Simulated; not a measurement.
# KMgPd3: from a guess to a relaxed structure, part 2 of 2

Where does this trial cell of KMgPd3 go when cell and atoms are let free?

DFT PBE, scalar-relativistic, plane waves, PAW. The steps go on from the part before.

### Step 4. Spin check on a coarse mesh

File input.yaml:

```yaml
crystal:
  lattice:
    - [4.8734056548, 0.0, 0.0]
    - [0.0, 4.8734056548, 0.0]
    - [0.0, 0.0, 4.8734056548]
  atoms:
    - { symbol: K, position: [0.0, 0.0, 0.0] }
    - { symbol: Mg, position: [0.5, 0.5, 0.5] }
    - { symbol: Pd, position: [0.0, 0.5, 0.5], spin: 1.0 }
    - { symbol: Pd, position: [0.5, 0.0, 0.5], spin: 1.0 }
    - { symbol: Pd, position: [0.5, 0.5, 0.0], spin: 1.0 }
basis:
  ecutwfc: 420
kpoints:
  mp_grid: { grid: [4, 4, 4] }
hamiltonian:
  xc: pbe
scf:
  occupations: { method: gaussian, width: 0.1 }
  lower_state_search: "off"
output:
  forces: true
  stress: true
  eigenvalues: true
  populations: true
magnetization:
  spin_polarized: true
```

Started as:

```bash
dft run input.yaml --threads 1 --pin off --max-ram 2560MiB --backend cpu --events-out ev --progress --plain --runs-dir out
```

The program printed (excerpt; [...] marks lines left out):

```text
[...]
SCF converged after 15 iterations
Magnetization: -0.0000 μB (36.5000 up, 36.5000 down)
Absolute magnetization: 0.0000 μB (∫|ρ↑−ρ↓|, with the PAW one-centre terms)
Spin contamination: 0.0000 ħ² per cell (⟨S²⟩ above its minimum at these occupations)
Per-site moments (μB) at R_I (Å): [(-1.1480907652154833e-7, 1.4214825017175532), (-2.0831755403898726e-7, 1.0051399163025), (8.107628809759747e-7, 1.0051399163025), (8.107628818129488e-7, 1.0051399163025), (8.107628812314957e-7, 1.0051399163025)]
Free energy (F): -24379.191484 eV
[...]
E sigma→0 (E₀):  -24379.189826 eV
Entropy (-TS):   -0.003315 eV (-0.663 meV/atom)
Fermi energy:    8.961071 eV
[...]
--- Forces (eV/Å), atoms counted from 1 ---
  atom   1  K      0.00000000    -0.00000000     0.00000000
  atom   2  Mg     0.00000000    -0.00000000    -0.00000000
  atom   3  Pd     0.00000000    -0.00000000    -0.00000000
  atom   4  Pd     0.00000000    -0.00000000     0.00000000
  atom   5  Pd    -0.00000000     0.00000000    -0.00000000
[...]
--- Stress (GPa, compression-positive) ---
        0.103388       0.000000       0.000000
       -0.000000       0.103388       0.000000
        0.000000       0.000000       0.103388
  P = ⅓ Tr σ = 0.1034 GPa (1.034 kbar)
--- Band table (eV; the first three rows and the last of 20) ---
[...]
--- Löwdin populations: 5 sites ---
  site symbol       q [e]    m [muB]
     0      K      9.1796    -0.0000
     1     Mg      9.5968    -0.0000
     2     Pd     17.7952     0.0000
     3     Pd     17.7952     0.0000
     4     Pd     17.7952     0.0000
  spilling = 0.011477 (of n_electrons = 73.000000)
```

Wall time 10 s (1 thread of Arm Neoverse V2, shared host); peak memory 0.41 GiB.

Per atom:

```tsv
atom	Löwdin electrons
K1	9.18
Mg2	9.60
Pd3	17.80
Pd4	17.80
Pd5	17.80
```

The Löwdin counts miss 0.84 of the 73 electrons, which the atomic orbitals do not span, so they are no charges.

The same cell is solved with trial moments on Pd. The largest site moment that stays is 0.00 μB and the cell's total 0.00 μB. The workflow keeps spin only above 0.25 μB on a site, so the next run goes without spin.

### Step 5. Full relaxation

The end of the coarse run is made exact in the group found at a tolerance of 0.06 Å and reduced to its primitive cell.

File input.yaml:

```yaml
crystal:
  lattice:
    - [4.8734056548, 0.0, 0.0]
    - [0.0, 4.8734056548, 0.0]
    - [0.0, 0.0, 4.8734056548]
  atoms:
    - { symbol: K, position: [0.0, 0.0, 0.0] }
    - { symbol: Mg, position: [0.5, 0.5, 0.5] }
    - { symbol: Pd, position: [0.0, 0.5, 0.5] }
    - { symbol: Pd, position: [0.5, 0.0, 0.5] }
    - { symbol: Pd, position: [0.5, 0.5, 0.0] }
basis:
  ecutwfc: 420
kpoints:
  mp_grid: { grid: [8, 8, 8] }
hamiltonian:
  xc: pbe
scf:
  occupations: { method: gaussian, width: 0.1 }
output:
  forces: true
  stress: true
  eigenvalues: true
relax:
  adjacent_minimum: "off"
  f_tol: 0.01
  max_steps: 80
  cell: { stress_tol: 0.05 }
```

Started as:

```bash
dft run input.yaml --threads 1 --pin off --max-ram 2560MiB --backend cpu --events-out ev --progress --plain --runs-dir out
```

The program printed (excerpt; [...] marks lines left out):

```text
Warning: RAYON_NUM_THREADS=1 ignored (pool sized by the plan → 1); use --threads N
[...]
Pseudopotentials: kind: paw
Pseudopotential: K, paw, valence charge 9, recommended cutoff 420 eV (normal), K.paw
Pseudopotential: Mg, paw, valence charge 10, recommended cutoff 420 eV (normal), Mg.paw
Pseudopotential: Pd, paw, valence charge 18, recommended cutoff 420 eV (normal), Pd.paw
Functional definition: PBE
[...]
Crystal: 5 atoms, lattice volume = 115.744 Å³
Basis set: ecut = 420 eV, 2301 PW (Γ), exchange–correlation on 72×72×72 points (8 copies of the dense FFT grid, shifted against one another)
Bands: 44, of which v1, the nominal top of the filled ones, is band 37 counted from 1 (36 counted from 0)
Symmetry: 48 space group operations
Space group: Pm-3m (ITA 221), of the structure as read, at distance tolerance 4.9e-5 Å
k-points: 35 of 512
[...]
        0.000000      -0.000000      -0.000378
  P = ⅓ Tr σ = -0.0004 GPa (-0.004 kbar)
--- Band table (eV; the first three rows and the last of 35) ---
[...]
--- Relaxed structure (3 steps of the walk, 3 accepted, 1 SCFs on fresh bases) ---
  F+E_penalty+E_count = -24379.13719536 eV   max|allowed force component| = 1.281e-28 eV/Å   (the final SCF, on the basis selected at the relaxed cell)
  cell:  # Å, volume = 116.3004 Å³
    - [4.8812045859105, 1.6049416203226962e-35, -3.209883240645393e-35]
    - [-2.2469182684517753e-34, 4.8812045859105, 0.0]
    - [-3.209883240645393e-35, 0.0, 4.8812045859105]
  atoms:
    - { symbol: K, position: [1.7289641176226437e-36, 1.582310912393198e-37, 9.776880427223931e-38] }
    - { symbol: Mg, position: [0.49999999999999994, 0.49999999999999994, 0.49999999999999994] }
    - { symbol: Pd, position: [8.233162473884106e-38, 0.49999999999999994, 0.49999999999999994] }
    - { symbol: Pd, position: [0.49999999999999994, -6.689444506047014e-38, 0.49999999999999994] }
    - { symbol: Pd, position: [0.49999999999999994, 0.49999999999999994, -5.145726549472083e-39] }
```

Run time: 36 s. Hardware: 1 thread of Arm Neoverse V2, shared host; peak memory 0.44 GiB.

The steps of the relaxation:

```csv
step,energy from step 1 (eV/cell),largest force component (eV/Å),pressure (GPa),volume (Å³)
1,0.0000,0.0000,0.19,115.74
2,-0.0002,0.0000,0.08,116.07
3,-0.0002,0.0000,0.00,116.30
4,-0.0003,0.0000,0.00,116.30
```

Step 1 is the start. Step 4 repeats the geometry before it on a plane-wave basis chosen anew for that cell, so its energy need not be comparable with the rows above.

|  | before | after | change |
| --- | --- | --- | --- |
| a (Å) | 4.873 | 4.881 | +0.2 % |
| b (Å) | 4.873 | 4.881 | +0.2 % |
| c (Å) | 4.873 | 4.881 | +0.2 % |
| volume (Å³/atom) | 23.15 | 23.26 | +0.5 % |
| shortest distance (Å) | 2.437 | 2.441 | +0.2 % |
| space group (0.01 Å) | Pm-3m | Pm-3m | same |

The run keeps the 48 symmetry operations of the start, so it could not have lowered the symmetry.

### Step 6. What came out

What follows sums up all 2 parts. Changes of volume or cell count from the first structure of part 1.

```
                              quantity                                                                      value
symmetry at the end (tolerance 0.05 Å)                                                space group Pm-3m (No. 221)
                     conventional cell  a = 4.881 Å, b = 4.881 Å, c = 4.881 Å, α = 90.00°, β = 90.00°, γ = 90.00°
                                volume                                                              23.26 Å³/atom
              energy over the elements                                                              +0.20 eV/atom
                       gap on the mesh                                                               none (metal)
```

What this shows: The space group Pm-3m (No. 221) is kept, and the volume per atom grows by 6.8 % from the first guess. The formation energy is positive, so the separate elements lie lower. No finished test with a distortion of lower symmetry is shown, so the end may be a saddle point. Other magnetic orders were not searched.
